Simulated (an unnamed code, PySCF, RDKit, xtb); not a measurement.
# Which structure has the formula ZnNHSO+?

Task: start from the formula ZnNHSO+ (charge +1, odd number of electrons), draw up candidate structures, narrow them down in stages, and characterise the one that lies lowest at 200 K.

The funnel: GFN2-xTB relaxations, single points with a density functional, relaxations at B3LYP-D3(BJ)/def2-SVP, harmonic vibrations, and a last energy at a higher level. All values are calculated.

## (1) Drawing up candidates

A program enumerates the bonding patterns with one Lewis structure each (two rings at most, one unusual centre or charged pair), with their diastereomers. O–O, O–halogen and N–halogen bonds and N–N–N chains are not drawn. That gives 94 candidates.

c017 [NH+]1=[S][Zn][O]1; c019 [Zn][o+]1[nH]s1; c021 [N]1[S@+]2[OH+][Zn-]12; c029 N#[S](=[OH+])[Zn]; c035 O=[S+][N][ZnH]; c063 [O][S@+]1[NH][Zn]1; c065 S=N[OH+][Zn]; c079 [N]=[O+][S][ZnH]; c085 O=[NH+][Zn][S]; c102 [S]#[N+][O][ZnH]; c121 [N]=[S@@H]1=[O+][Zn]1; c141 O=[SH]#[N+][Zn]; c146 [SH]1[N@]2[Zn][O+]12; c152 [N]1S[OH+][Zn]1; c162 [NH+]1=[S][O][Zn]1; c179 [S][N@]1[OH+][Zn]1; c180 [N]1O[SH+][Zn]1; c210 O=[S+][NH][Zn]; c221 [N]1[OH+][S][Zn]1; c240 N=[O+][Zn][S]; c246 [S]/[O+]=[N]/[ZnH]; c248 [N]=[S+][O][ZnH]; c253 [O][ZnH-][N+]#[S+]; c262 [S][N+]1=[O+][ZnH-]1; c300 N=[S+][Zn][O]; c322 O=[NH+][S][Zn]; c339 [OH+]1[N@]2[Zn][S]12; c345 [N]1[SH+][O][Zn]1; c358 [N]1[S+]=[O+][ZnH-]1; c365 [Zn][N@@H+]1OS1; c366 [Zn][S@@]1=N[OH+]1; c369 [O][N+]1=[S+][ZnH-]1; c373 [N]1[O+]2[Zn][S@H]12; c374 [NH][Zn][O+]=S; c385 N=[O+][S][Zn]; c390 [N]1[O+]2[ZnH-][S@+]12; c411 [N]=[S+][Zn][OH]; c436 [SH+]=N[O][Zn]; c460 [N]1[O+]2[SH+][Zn-]12; c461 N#S[OH+][Zn]; and 54 more.

Candidates are built by distance geometry, with a force field where one applies, in up to four conformers (letters a to d). 16 starts with atoms placed at random are added, to find patterns that the rules miss.

## (2) Search with GFN2-xTB

All 210 starts are relaxed the same way. One of them, c253a (enumerated, embedded by distance geometry and UFF), in full:

Input file start.xyz:

```xyz
5
c253a
N      0.956314    -0.847764    -0.400715
O     -1.426501    -1.347408     2.062049
S      2.264970    -0.686506    -0.955641
Zn    -0.836019    -1.114730     0.289544
H     -1.764490    -1.367043    -0.833383
```

Launch:

```sh
$ xtb start.xyz --gfn 2 --opt --chrg 1 --uhf 1
```

Output (excerpt; [...] marks lines left out):

```text
* xtb version 6.7.1
[...]
          :  # basis functions                  23          :
[...]
          :  # electrons                        19          :
[...]
          :  Hamiltonian                  GFN2-xTB          :
[...]
          :  net charge                          1          :
          :  unpaired electrons                  1          :
[...]
   *** convergence criteria satisfied after 39 iterations ***
[...]
   *** GEOMETRY OPTIMIZATION CONVERGED AFTER 50 ITERATIONS ***
[...]
   *** convergence criteria satisfied after 3 iterations ***
[...]
         ::                     SUMMARY                     ::
         :::::::::::::::::::::::::::::::::::::::::::::::::::::
         :: total energy             -10.760268812226 Eh    ::
         :: gradient norm              0.000666500294 Eh/a0 ::
         :: HOMO-LUMO gap              0.615577839760 eV    ::
         ::.................................................::
         :: SCC energy               -10.811679255341 Eh    ::
         :: -> isotropic ES            0.153374306534 Eh    ::
         :: -> anisotropic ES         -0.001342911644 Eh    ::
         :: -> anisotropic XC          0.004200965489 Eh    ::
         :: -> dispersion             -0.002371384159 Eh    ::
         :: repulsion energy           0.051410443114 Eh    ::
         :: add. restraining           0.000000000000 Eh    ::
         :: total charge               1.000000000000 e     ::
         :::::::::::::::::::::::::::::::::::::::::::::::::::::
[...]
        10        1.0000           -0.5575069             -15.1705 (HOMO)
        11        0.0000           -0.5348848             -14.5550 (LUMO)
[...]
     #   Z          covCN         q      C6AA      α(0)
     1   7          1.838     0.175    18.913     6.445
     2   8          1.665    -0.154    16.637     5.506
     3  16          0.939     0.423   123.267    18.779
     4  30          1.613     0.354   120.850    21.474
     5   1          0.894     0.202     1.090     1.634
[...]
     #   Z sym  total        # sym  WBO       # sym  WBO       # sym  WBO
 ---------------------------------------------------------------------------
     1   7      3.501 --     3      2.056     2      1.385
     2   8      2.491 --     1      1.385     4      0.615     3      0.436
     3  16      2.548 --     1      2.056     2      0.436
     4  30      1.565 --     5      0.859     2      0.615
     5   1      0.939 --     4      0.859
 ---------------------------------------------------------------------------
[...]
molecular dipole:
                 x           y           z       tot (Debye)
 q only:        0.115      -2.036       0.594
   full:        0.638      -1.978       0.802       5.662
molecular quadrupole (traceless):
[...]
          | TOTAL ENERGY              -10.760268812226 Eh   |
          | GRADIENT NORM               0.000666500294 Eh/α |
          | HOMO-LUMO GAP               0.615577839760 eV   |
           -------------------------------------------------
[...]
```

## (3) Distinct minima at GFN2-xTB

203 of the 210 relaxations converged; 136 ended on a minimum already found. 67 distinct structures remain, the lowest 22 here:

| label | start | SMILES after | spin | energy (kcal/mol) | note |
| --- | --- | --- | --- | --- | --- |
| c162b | drawn and random | [NH][S][O].[Zn] ‡ | doublet | 0.0 | loosely bound |
| c300a | drawn | N=[S+][O][Zn] | doublet | 4.9 | bonds changed |
| c914b | drawn and random | N=[S+][O][Zn] | doublet | 5.4 |  |
| c365b | drawn | O=[S+][NH][Zn] | doublet | 13.0 | bonds changed |
| c411b | drawn | [OH][S][N][Zn] ‡ | doublet | 15.9 | bonds changed |
| c950a | drawn | [OH][S][N][Zn] ‡ | doublet | 19.0 |  |
| c210a | drawn | [NH][S][O].[Zn] ‡ | doublet | 28.2 | fell apart |
| c963b | drawn and random | [OH][N][S].[Zn] ‡ | doublet | 31.0 | loosely bound |
| c461a | drawn | [N][S][OH].[Zn] ‡ | doublet | 35.5 | loosely bound |
| c544b | drawn | [S]#[N+][O][ZnH] | doublet | 36.3 | bonds changed |
| c035a | drawn and random | [N]1[S][O][ZnH]1 ‡ | doublet | 37.2 | bonds changed |
| c899a | drawn | [OH][Zn][N+]#[S] | doublet | 39.9 |  |
| c934b | drawn | [OH][Zn][N+]#[S] | doublet | 40.0 | bonds changed |
| c981a | drawn | [OH][N][S].[Zn] ‡ | doublet | 40.1 | loosely bound |
| c881b | drawn | O=[S+][N][ZnH] | doublet | 41.3 | bonds changed |
| c963a | drawn | [OH][N][S].[Zn] ‡ | doublet | 42.6 | loosely bound |
| c978b | drawn | [OH][N][S].[Zn] ‡ | doublet | 42.6 | loosely bound |
| c322b | drawn | [O][NH][S].[Zn] ‡ | doublet | 43.1 | loosely bound |
| c973 | random | [OH][N][S].[Zn] ‡ | doublet | 43.5 | loosely bound |
| c436c | drawn | [O][N][SH].[Zn] ‡ | doublet | 44.0 | loosely bound |
| c504 | random | [OH][N][S].[Zn] ‡ | doublet | 46.0 | loosely bound |
| c957a | drawn | [O][N][SH].[Zn] ‡ | doublet | 46.7 | loosely bound |

‡ marks the bonded skeleton alone, with all bonds drawn single: no Lewis structure was assigned that passes a check against the bond lengths.

GFN2-xTB has no spin polarisation, so it can't rank spin states and is rough for open shells.

## (4) Second filter: single points

A choice of the minima (the low ones first, few conformers of a pattern, up to a cap) and the lowest that fell apart get a single point at r2SCAN-D4/def2-SVP on the tight-binding geometry, and one at HF/STO-3G for comparison. The first, c162b:

Input file input.yaml:

```yaml
crystal:
  periodic: [false, false, false]
  atoms:
    - symbol: N
      position_ang: [-0.911427, -1.444508, -0.030717]
    - symbol: O
      position_ang: [0.926222, -0.057469, 0.421035]
    - symbol: S
      position_ang: [-0.502812, -0.108008, 0.579729]
    - symbol: Zn
      position_ang: [1.262863, -2.020721, -0.595404]
    - symbol: H
      position_ang: [-1.867366, -1.779558, -0.074121]
basis:
  gaussian:
    orbitals: def2-SVP
total_charge: 1
magnetization:
  spin_polarized: true
  initial_magnetization: 1
hamiltonian:
  xc: r2scan
  dispersion: d4
scf:
  lower_state_search: "off"
```

Launch:

```sh
$ dft run input.yaml --threads 1 --pin off --max-ram 2610MiB --events-out events.jsonl --progress --plain --runs-dir runs
```

Output (excerpt; [...] marks lines left out):

```text
Warning: RAYON_NUM_THREADS=1 ignored (pool sized by the plan → 1); use --threads N
Functional definition: r2SCAN
  name "r2SCAN"
[...]
936 factors; their error is unknown
[...]
mean field -62783.04426382 eV, -2307.2343208196 hartree, gradient 4.0e-6 eV, S^2 0.751744; 0 other end points of the search recorded, 0 dependent functions left out
reference -62783.04428085 eV, -2307.2343214455 hartree; 31, 30 occupied and 51, 52 virtual orbitals, 936 factors
Total energy: -62783.06810955 eV, -2307.2351971341 hartree
Checks for a lower state left out: stability, starts, cluster_reference, orbital_swaps, neighbouring_geometries, increment
```

Run time: 6.3 s. Hardware: 1 thread of Arm Neoverse V1, shared host.

Relative energies in kcal/mol, each column from its lowest structure that stays in one piece:

| label | SMILES | spin | GFN2-xTB | HF/STO-3G | r2SCAN-D4/def2-SVP |
| --- | --- | --- | --- | --- | --- |
| c162b | [NH][S][O].[Zn] ‡ | doublet | 0.0 | 3.9 | 0.0 |
| c300a | N=[S+][O][Zn] | doublet | 4.9 | 17.0 | 1.4 |
| c914b | N=[S+][O][Zn] | doublet | 5.4 | 26.8 | 1.8 |
| c365b | O=[S+][NH][Zn] | doublet | 13.0 | 0.0 | 1.9 |
| c950a | [OH][S][N][Zn] ‡ | doublet | 19.0 | 13.4 | 9.3 |
| c411b | [OH][S][N][Zn] ‡ | doublet | 15.9 | 6.0 | 10.1 |
| c210a | [NH][S][O].[Zn] ‡ | doublet | 28.2 | 90.5 | 31.8 |

‡ marks the bonded skeleton alone, with all bonds drawn single: no Lewis structure was assigned that passes a check against the bond lengths.

## (5) A second chance for lost patterns

Some ordinary bonding patterns rearranged or fell apart under GFN2-xTB. Their starts are relaxed at r2SCAN-D4/def2-SVP instead (label ending in r). The first, c365ar:

Input file input.yaml:

```yaml
basis:
  gaussian:
    orbitals: def2-SVP
crystal:
  periodic: [false, false, false]
  atoms:
    - {symbol: "N", position_ang: [-0.495388, -0.943844, -0.029632]}
    - {symbol: O, position_ang: [-0.312167, -0.342162, -1.198873]}
    - {symbol: S, position_ang: [0.676360, -1.784749, -1.104119]}
    - {symbol: Zn, position_ang: [-0.813863, -1.900687, 1.854344]}
    - {symbol: H, position_ang: [0.060508, -0.391580, 0.643440]}
total_charge: 1
hamiltonian:
  xc: r2scan
  dispersion: d4
magnetization:
  spin_polarized: true
  initial_magnetization: 1
relax:
  f_tol: 0.01
```

Launch:

```sh
$ dft run input.yaml --threads 1 --pin off --max-ram 2610MiB --events-out events.jsonl --progress --plain --runs-dir runs
```

Output (excerpt; [...] marks lines left out):

```text
Warning: RAYON_NUM_THREADS=1 ignored (pool sized by the plan → 1); use --threads N
[...]
Functional definition: r2SCAN
  name "r2SCAN"
[...]
936 factors; their error is unknown
[...]
mean field -62779.38833749 eV, -2307.0999680051 hartree, gradient 2.0e-5 eV, S^2 0.751990; 3 other end points of the search recorded, 0 dependent functions left out
[...]
reference -62779.38835049 eV, -2307.0999684826 hartree; 31, 30 occupied and 51, 52 virtual orbitals, 936 factors
relax step   1: F+E_penalty+E_count = -62779.41664808 eV  Δ(F+E_penalty+E_count) = +0.000e0 eV  max|allowed force component| = 2.759e0 eV/Å  Δτ_max = 0.0000 Å  (80 SCF iters, accepted)
[...]
relax step   3: F+E_penalty+E_count = -62780.40094334 eV  Δ(F+E_penalty+E_count) = -3.713e-1 eV  max|allowed force component| = 1.221e0 eV/Å  Δτ_max = 0.1976 Å  (46 SCF iters, accepted)
[...]
relax step   9: F+E_penalty+E_count = -62780.66407465 eV  Δ(F+E_penalty+E_count) = -6.996e-5 eV  max|allowed force component| = 8.036e-3 eV/Å  Δτ_max = 0.0060 Å  (39 SCF iters, accepted)
936 factors; their error is unknown
[...]
mean field -62780.63496141 eV, -2307.1457805890 hartree, gradient 2.3e-5 eV, S^2 0.751857; 3 other end points of the search recorded, 0 dependent functions left out
[...]
reference -62780.63497805 eV, -2307.1457812007 hartree; 31, 30 occupied and 51, 52 virtual orbitals, 936 factors
Total energy: -62780.66409130 eV, -2307.1468510927 hartree
Atom 0 at    -0.045484    -0.877481     0.259379 Å, force    -0.003339    -0.002400    -0.000789 eV/Å
Atom 1 at    -0.748013    -0.716627    -0.969711 Å, force    -0.008036     0.000329    -0.003406 eV/Å
Atom 2 at     0.662204    -1.714406    -1.123176 Å, force     0.004825    -0.001094     0.000686 eV/Å
Atom 3 at    -1.211644    -2.060960     1.537512 Å, force    -0.000332    -0.000333     0.000285 eV/Å
Atom 4 at     0.458387     0.006453     0.461156 Å, force     0.006882     0.003498     0.003223 eV/Å
Dipole moment:     0.229910     0.045951     0.406768 e Å
```

Run time: 1.9 min. Hardware: 1 thread of Arm Neoverse V1, shared host.

Energies at r2SCAN-D4/def2-SVP after that relaxation, from the lowest structure of the screen (which was not relaxed at this level):

| label | SMILES | spin | energy (kcal/mol) |
| --- | --- | --- | --- |
| c365ar | [Zn][N@@H+]1OS1 | doublet | 55.4 |
| c821ar | O[N+](=S)[Zn] | doublet | 20.3 |

## (6) Relaxing the best candidates

6 candidates are relaxed at B3LYP-D3(BJ)/def2-SVP (chosen among the lowest in one piece). The first, c162b:

Input file input.yaml:

```yaml
crystal:
  periodic: [false, false, false]
  atoms:
    - {symbol: "N", position_ang: [-0.911427, -1.444508, -0.030717]}
    - {symbol: O, position_ang: [0.926222, -0.057469, 0.421035]}
    - {symbol: S, position_ang: [-0.502812, -0.108008, 0.579729]}
    - {symbol: Zn, position_ang: [1.262863, -2.020721, -0.595404]}
    - {symbol: H, position_ang: [-1.867366, -1.779558, -0.074121]}
basis:
  gaussian: {orbitals: def2-SVP}
total_charge: 1
magnetization: {spin_polarized: true, initial_magnetization: 1}
hamiltonian: {xc: {name: B3LYP}, dispersion: d3bj}
relax: {f_tol: 0.003}
```

Launch:

```sh
$ dft run input.yaml --threads 1 --pin off --max-ram 2610MiB --events-out events.jsonl --progress --plain --runs-dir runs
```

Output (excerpt; [...] marks lines left out):

```text
Warning: RAYON_NUM_THREADS=1 ignored (pool sized by the plan → 1); use --threads N
[...]
Functional definition: B3LYP
  name "B3LYP"
[...]
837 factors; integrals over basis functions are off by at most 3.7e-4 eV
[...]
mean field -62787.49600706 eV, -2307.3979193661 hartree, gradient 7.5e-6 eV, S^2 0.750900; 3 other end points of the search recorded, 0 dependent functions left out
[...]
reference -62787.49622045 eV, -2307.3979272079 hartree; 31, 30 occupied and 51, 52 virtual orbitals, 837 factors
relax step   1: F+E_penalty+E_count = -62787.71633068 eV  Δ(F+E_penalty+E_count) = +0.000e0 eV  max|allowed force component| = 3.265e0 eV/Å  Δτ_max = 0.0000 Å  (73 SCF iters, accepted)
[...]
relax step   6: F+E_penalty+E_count = -62787.88259000 eV  Δ(F+E_penalty+E_count) = +1.543e-3 eV  max|allowed force component| = 2.101e-1 eV/Å  Δτ_max = 0.0268 Å  (44 SCF iters, rejected (line search))
[...]
837 factors; integrals over basis functions are off by at most 4.0e-4 eV
[...]
mean field -62787.69160140 eV, -2307.4051073255 hartree, gradient 6.7e-5 eV, S^2 0.751524; 3 other end points of the search recorded, 0 dependent functions left out
[...]
reference -62787.69181604 eV, -2307.4051152135 hartree; 31, 30 occupied and 51, 52 virtual orbitals, 837 factors
Total energy: -62787.92689356 eV, -2307.4137541528 hartree
Atom 0 at    -0.692562    -1.452429    -0.063207 Å, force     0.000434     0.000281     0.000539 eV/Å
Atom 1 at     0.807635     0.390255     0.659100 Å, force     0.001786     0.000384     0.000288 eV/Å
Atom 2 at    -0.586353    -0.044726     0.622105 Å, force    -0.001960    -0.000775    -0.000727 eV/Å
Atom 3 at     1.038672    -2.497308    -0.802824 Å, force    -0.000224     0.000144    -0.000116 eV/Å
Atom 4 at    -1.659911    -1.806056    -0.114652 Å, force    -0.000036    -0.000035     0.000016 eV/Å
Dipole moment:    -0.584501    -0.333207    -0.090301 e Å
```

It took 2.5 min on 1 thread of Arm Neoverse V1, shared host.

Energy change by step (eV): 0.0000, -0.0980, -0.1428, -0.1500, -0.1678, -0.1663, -0.1704, -0.1706, -0.1706, -0.1707, -0.1707, -0.1709, -0.1749, -0.1784, -0.1949, -0.1945, -0.2069, -0.2095, -0.2101, -0.2103, -0.2103, -0.2103.

After the run. Bond lengths: N1–S3 1.569 Å, O2–S3 1.461 Å, N1–Zn4 2.153 Å, N1–H5 1.031 Å. Angles: N1–S3–O2 110.0°, S3–N1–Zn4 122.1°, S3–N1–H5 113.1°, Zn4–N1–H5 124.8°.

## (7) Ranking at B3LYP-D3(BJ)/def2-SVP

| label | spin | r2SCAN-D4/def2-SVP (kcal/mol) | B3LYP-D3(BJ)/def2-SVP, relaxed (kcal/mol) | time | note |
| --- | --- | --- | --- | --- | --- |
| c300a | doublet | 1.4 | 0.0 | 76 s |  |
| c914b | doublet | 1.8 | 0.1 | 85 s |  |
| c162b | doublet | 0.0 | 0.2 | 2.5 min | rearranged to O=[S+][NH][Zn] |
| c365b | doublet | 1.9 | 1.9 | 56 s |  |
| c411b | doublet | 10.1 | 8.5 | 71 s |  |
| c950a | doublet | 9.3 | 9.3 | 94 s |  |

c300a: Bond lengths: N1–S3 1.522 Å, O2–S3 1.514 Å, O2–Zn4 2.056 Å, N1–H5 1.033 Å. Angles: N1–S3–O2 109.4°, S3–O2–Zn4 134.2°, S3–N1–H5 113.0°.

c914b: Bond lengths: N1–S3 1.504 Å, O2–S3 1.531 Å, O2–Zn4 1.995 Å, N1–H5 1.031 Å. Angles: N1–S3–O2 117.0°, S3–O2–Zn4 153.9°, S3–N1–H5 123.2°.

c162b: Bond lengths: N1–S3 1.569 Å, O2–S3 1.461 Å, N1–Zn4 2.153 Å, N1–H5 1.031 Å. Angles: N1–S3–O2 110.0°, S3–N1–Zn4 122.1°, S3–N1–H5 113.1°, Zn4–N1–H5 124.8°.

c365b: Bond lengths: N1–S3 1.576 Å, O2–S3 1.457 Å, N1–Zn4 2.118 Å, N1–H5 1.035 Å. Angles: N1–S3–O2 114.7°, S3–N1–Zn4 130.0°, S3–N1–H5 114.1°, Zn4–N1–H5 115.9°.

## (8) Harmonic analysis of the finalists

The lowest few in one piece go on as finalists (c411b, c950a drop out). Harmonic vibrations at B3LYP-D3(BJ)/def2-SVP test each finalist and give the zero-point energy and the thermal terms. The first, c300a:

Input file input.yaml:

```yaml
crystal:
  periodic: [false, false, false]
  atoms:
    - {symbol: "N", position_ang: [-1.819129, -1.945156, 1.721678]}
    - {symbol: O, position_ang: [-0.917461, -0.278513, 0.123078]}
    - {symbol: S, position_ang: [-1.993874, -1.320477, 0.344291]}
    - {symbol: Zn, position_ang: [0.650746, 0.424580, 1.251622]}
    - {symbol: H, position_ang: [-2.527619, -2.666681, 1.930904]}
basis:
  gaussian:
    orbitals: def2-SVP
total_charge: 1
magnetization:
  spin_polarized: true
  initial_magnetization: 1
hamiltonian:
  xc: {name: B3LYP}
  dispersion: d3bj
scf:
  lower_state_search: "off"
phonons: {}
```

Launch:

```sh
$ dft run input.yaml --threads 1 --pin off --max-ram 2610MiB --events-out events.jsonl --progress --plain --runs-dir runs
```

Output (excerpt; [...] marks lines left out):

```text
Warning: RAYON_NUM_THREADS=1 ignored (pool sized by the plan → 1); use --threads N
Functional definition: B3LYP
  name "B3LYP"
[...]
839 factors; integrals over basis functions are off by at most 2.2e-4 eV
[...]
mean field -62787.71490306 eV, -2307.4059636457 hartree, gradient 5.8e-6 eV, S^2 0.750807; 0 other end points of the search recorded, 0 dependent functions left out
[...]
reference -62787.71512847 eV, -2307.4059719292 hartree; 31, 30 occupied and 51, 52 virtual orbitals, 839 factors
[...]
839 factors; integrals over basis functions are off by at most 2.2e-4 eV
[...]
mean field -62787.71479482 eV, -2307.4059596680 hartree, gradient 2.1e-6 eV, S^2 0.750807; 0 other end points of the search recorded, 0 dependent functions left out
[...]
reference -62787.71502024 eV, -2307.4059679521 hartree; 31, 30 occupied and 51, 52 virtual orbitals, 839 factors
[...]
reference -62787.71510593 eV, -2307.4059711011 hartree; 31, 30 occupied and 51, 52 virtual orbitals, 839 factors
Total energy: -62787.93532498 eV, -2307.4140640019 hartree
Atom 0 at    -1.819129    -1.945156     1.721678 Å, force     0.000049     0.000433    -0.000597 eV/Å
Atom 1 at    -0.917461    -0.278513     0.123078 Å, force     0.000132    -0.000057     0.000228 eV/Å
Atom 2 at    -1.993874    -1.320477     0.344291 Å, force    -0.000282    -0.000402     0.000356 eV/Å
Atom 3 at     0.650746     0.424580     1.251622 Å, force     0.000085     0.000073     0.000002 eV/Å
Atom 4 at    -2.527619    -2.666681     1.930904 Å, force     0.000017    -0.000047     0.000011 eV/Å
Dipole moment:    -0.277156    -0.294836     0.104237 e Å
Vibrations: 57.60 137.91 275.13 513.48 777.17 909.51 1061.03 1191.65 3447.02 cm⁻¹, zero-point energy 0.518905 eV
Checks for a lower state left out: stability, starts, cluster_reference, orbital_swaps, neighbouring_geometries, increment
```

Run time: 1.7 min. Hardware: 1 thread of Arm Neoverse V1, shared host.

## (9) Zero-point energy and free-energy terms

At 200 K and 1 atm, ideal gas, rigid rotor and harmonic oscillator:

| label | SMILES | spin | point group | lowest mode (cm⁻¹) | zero-point (kcal/mol) | G − E (kcal/mol) |
| --- | --- | --- | --- | --- | --- | --- |
| c300a | N=[S+][O][Zn] | doublet | Cs | 58 | 12.0 | -0.2 |
| c914b | N=[S+][O][Zn] | doublet | Cs | 65 | 11.7 | -0.5 |
| c162b | O=[S+][NH][Zn] | doublet | Cs | 63 | 12.2 | 0.1 |
| c365b | O=[S+][NH][Zn] | doublet | Cs | 98 | 12.3 | 0.3 |

(Part 1 of 2 ends here.)
